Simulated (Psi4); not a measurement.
**HfF4 (SMILES F[Hf](F)(F)F) at BLYP/def2-SVP (core potential)**

Aim: the vertical singlet–triplet gap of HfF4 at BLYP/def2-SVP (core potential), from 2 runs. Input form: a Python script.

Program for the calculation: Psi4 1.11.

24 further runs of the same task are left out: 24 that didn't finish.

### 1 Starting point

HfF4 has 5 atoms, charge 0, and is taken as a singlet. As SMILES, `F[Hf](F)(F)F`. The coordinates come from a PBE0-D4/def2-TZVP relaxation.

Bond lengths: F1–Hf2 1.897 Å, Hf2–F3 1.897 Å, Hf2–F4 1.897 Å, Hf2–F5 1.897 Å. Angles: F1–Hf2–F3 109.5°, F1–Hf2–F4 109.5°, F1–Hf2–F5 109.5°, F3–Hf2–F4 109.5°, F3–Hf2–F5 109.5°, F4–Hf2–F5 109.5°.

### 2 Energy and forces at BLYP/def2-SVP (core potential)

Input file f4hf.xyz:

```xyz
5
F4Hf
F     -0.908700    -0.112040     1.661430
Hf     0.000000     0.000000     0.000000
F      1.622880    -0.977200     0.099740
F     -1.093180    -0.727680    -1.368970
F      0.379000     1.816910    -0.392190
```

Input file calc.py:

```python
import psi4

psi4.set_memory(2200000000)
psi4.set_num_threads(1)
psi4.set_output_file('output.dat', False)

with open('f4hf.xyz') as f:
    atoms = ''.join(f.readlines()[2:])
m = psi4.geometry('0 1\n' + atoms + 'symmetry c1')

psi4.set_options({
    'basis': 'def2-SVP',
    'puream': True,
    'e_convergence': 1e-09,
    'd_convergence': 1e-08,
    'scf_type': 'pk',
    'dft_radial_points': 99,
    'dft_spherical_points': 590,
})

e_tot, wfn = psi4.gradient('BLYP', return_wfn=True)
print('gradient / Eh bohr^-1')
print(e_tot.np.round(6))
print(f'energy = {wfn.energy():.10f} Eh')
```

The run is started by

```console
$ python calc.py
```

output.dat:

```text
[...]
    !!!  WARNING: ECP capability is in beta. Please check occupations closely.  !!!
[...]
  Running in c1 symmetry.
[...]
  Nuclear repulsion =  203.528571326276847
[...]
  Multiplicity = 1
[...]
  Nalpha       = 24
  Nbeta        = 24
[...]
    Number of basis functions: 88
[...]
   @RKS iter   1:  -447.10462450723975   -6.72465e-01   1.04834e-02 DIIS/ADIIS
[...]
   @RKS iter  11:  -447.38357665344591   -1.13687e-12   4.65107e-09 DIIS
[...]
    Orbital Energies [Eh]
    ---------------------
    Doubly Occupied:
       1A    -24.295079     2A    -24.295007     3A    -24.295005
       4A    -24.295002     5A     -2.408479     6A     -1.311212
       7A     -1.311211     8A     -1.311210     9A     -1.038259
      10A     -1.011831    11A     -1.011830    12A     -1.011829
      13A     -0.406673    14A     -0.406673    15A     -0.406672
      16A     -0.400814    17A     -0.396631    18A     -0.396631
      19A     -0.361963    20A     -0.361962    21A     -0.361961
      22A     -0.359528    23A     -0.359527    24A     -0.359526
[...]
  @RKS Final Energy:  -447.38357665344591
   => Energetics <=
    Nuclear Repulsion Energy =            203.5285713262768468
    One-Electron Energy =               -1043.1890193324643406
    Two-Electron Energy =                 440.1523496312086081
    DFT Exchange-Correlation Energy =     -47.8754782784670070
    Empirical Dispersion Energy =           0.0000000000000000
    VV10 Nonlocal Energy =                  0.0000000000000000
    Total Energy =                       -447.3835766534459140
[...]
 Multipole Moments:
 ------------------------------------------------------------------------------------
     Multipole            Electronic (a.u.)      Nuclear  (a.u.)        Total (a.u.)
 ------------------------------------------------------------------------------------
 L = 1.  Multiply by 2.5417464519 to convert [e a0] to [Debye]
 Dipole X            :          0.0000108           -0.0000000            0.0000108
 Dipole Y            :          0.0001151           -0.0001027            0.0000123
 Dipole Z            :         -0.0001163            0.0001027           -0.0000136
 Magnitude           :                                                    0.0000213
[...]
  -Total Gradient:
     Atom            X                  Y                   Z
    ------   -----------------  -----------------  -----------------
       1        0.007231085144     0.001116183534    -0.013127737163
       2        0.000004948159     0.000001085651    -0.000000205182
       3       -0.013012873433     0.007923097775    -0.000832131957
       4        0.008641057827     0.005955531063     0.011072445002
       5       -0.003080565684    -0.014288893032     0.003040295151
[...]
```

Standard output:

```text
gradient / Eh bohr^-1
[[ 7.2310e-03  1.1160e-03 -1.3128e-02]
 [ 5.0000e-06  1.0000e-06 -0.0000e+00]
 [-1.3013e-02  7.9230e-03 -8.3200e-04]
 [ 8.6410e-03  5.9560e-03  1.1072e-02]
 [-3.0810e-03 -1.4289e-02  3.0400e-03]]
energy = -447.3835766534 Eh
```

Wall time 27 s (1 thread of Intel Xeon at 2.50GHz (Skylake/Cascade Lake), shared host); peak memory 0.84 GiB.

### 3 The triplet: the energy at UBLYP/def2-SVP (core potential)

f4hf.xyz is that of step 2.

Input file job.py:

```python
import psi4

psi4.set_memory('2200 MB')
psi4.set_num_threads(1)
psi4.set_output_file('f4hf.out', False)

with open('f4hf.xyz') as f:
    atoms = ''.join(f.readlines()[2:])
molecule = psi4.geometry('0 3\n' + atoms + 'symmetry c1\nno_reorient\nno_com')

psi4.set_options({
    'basis': 'def2-SVP',
    'reference': 'uks',
    'puream': True,
    'e_convergence': 1e-09,
    'd_convergence': 1e-08,
    'scf_type': 'pk',
    'dft_radial_points': 99,
    'dft_spherical_points': 590,
    'maxiter': 100,
})

e_tot, wfn = psi4.energy('blyp', return_wfn=True)
psi4.oeprop(wfn, 'WIBERG_LOWDIN_INDICES', 'LOWDIN_CHARGES', 'MAYER_INDICES', title='BLYP')
print('E =', round(e_tot, 9))
for k, v in sorted(psi4.core.scalar_variables().items()):
    print(f'{k:45s} {v:18.10f}')
```

The run is started by

```console
$ python job.py
```

f4hf.out:

```text
[...]
    !!!  WARNING: ECP capability is in beta. Please check occupations closely.  !!!
[...]
  Running in c1 symmetry.
[...]
  Nuclear repulsion =  203.528571326276847
[...]
  Multiplicity = 3
[...]
  Nalpha       = 25
  Nbeta        = 23
[...]
    Number of basis functions: 88
[...]
   @UKS iter   1:  -446.74349723625630   -3.62851e-01   9.92874e-03 ADIIS/DIIS
[...]
   @UKS iter  91:  -447.07535911789375   -6.82121e-13   4.57377e-09 DIIS
[...]
   @S^2 Observed:                2.001905547E+00
[...]
    Orbital Energies [Eh]
    ---------------------
    Alpha Occupied:
       1A    -24.354732     2A    -24.354659     3A    -24.354657
       4A    -24.354655     5A     -2.415884     6A     -1.326730
       7A     -1.326649     8A     -1.321662     9A     -1.093388
      10A     -1.063617    11A     -1.063559    12A     -1.063155
      13A     -0.457406    14A     -0.457377    15A     -0.454317
      16A     -0.448828    17A     -0.446487    18A     -0.438440
      19A     -0.427788    20A     -0.423540    21A     -0.420206
      22A     -0.408029    23A     -0.406653    24A     -0.406421
      25A     -0.080749
    Alpha Virtual:
[...]
  @UKS Final Energy:  -447.07535911789375
   => Energetics <=
    Nuclear Repulsion Energy =            203.5285713262768468
    One-Electron Energy =               -1041.0920676504736093
    Two-Electron Energy =                 438.1952389510590251
    DFT Exchange-Correlation Energy =     -47.7071017447559953
    Empirical Dispersion Energy =           0.0000000000000000
    VV10 Nonlocal Energy =                  0.0000000000000000
    Total Energy =                       -447.0753591178937540
[...]
 Multipole Moments:
 ------------------------------------------------------------------------------------
     Multipole            Electronic (a.u.)      Nuclear  (a.u.)        Total (a.u.)
 ------------------------------------------------------------------------------------
 L = 1.  Multiply by 2.5417464519 to convert [e a0] to [Debye]
 Dipole X            :         -0.0000018           -0.0000000           -0.0000018
 Dipole Y            :          0.0001611           -0.0001701           -0.0000090
 Dipole Z            :         -0.0001600            0.0001701            0.0000101
 Magnitude           :                                                    0.0000137
[...]
```

On the terminal:

```text
E = -447.075359118
CURRENT ENERGY                                   -447.0753591179
CURRENT REFERENCE ENERGY                         -447.0753591179
DD SOLVATION ENERGY                                 0.0000000000
DFT FUNCTIONAL TOTAL ENERGY                      -447.0753591179
DFT TOTAL ENERGY                                 -447.0753591179
DFT VV10 ENERGY                                     0.0000000000
DFT XC ENERGY                                     -47.7071017448
GRID ELECTRONS ALPHA                               24.9999973206
GRID ELECTRONS BETA                                22.9999984812
GRID ELECTRONS TOTAL                               47.9999958017
NUCLEAR REPULSION ENERGY                          203.5285713263
ONE-ELECTRON ENERGY                             -1041.0920676505
PCM POLARIZATION ENERGY                             0.0000000000
PE ENERGY                                           0.0000000000
SCF ITERATION ENERGY                             -447.0753591179
SCF ITERATIONS                                     91.0000000000
SCF TOTAL ENERGY                                 -447.0753591179
TWO-ELECTRON ENERGY                               438.1952389511
XC GRID RADIAL POINTS                              99.0000000000
XC GRID SPHERICAL POINTS                          590.0000000000
XC GRID TOTAL POINTS                           282612.0000000000
```

It took 2.2 min on 1 thread of Intel Xeon at 2.50GHz (Skylake/Cascade Lake), shared host; peak memory 0.84 GiB.

### 4 Outcome

At BLYP/def2-SVP (core potential):

| quantity | value |
| --- | --- |
| singlet: total energy | -447.38358 Eh |
| singlet: dipole moment | 0.00 D |
| singlet: HOMO energy | -9.78 eV |
| singlet: LUMO energy | -1.59 eV |
| singlet: HOMO–LUMO gap | 8.20 eV |
| singlet: largest force on an atom | 0.785 eV/Å |
| triplet: total energy | -447.07536 Eh |
| triplet: dipole moment | 0.00 D |
| triplet: HOMO energy (highest over α and β) | -2.20 eV |
| triplet: ⟨S²⟩ | 2.002 |
| vertical energy of the triplet above the singlet | 8.387 eV |

**Reading.** At this shape the triplet lies 8.39 eV (809 kJ/mol) above the singlet. The largest force (singlet) is 0.78 eV/Å: the shape isn't a stationary point for this species at this level.
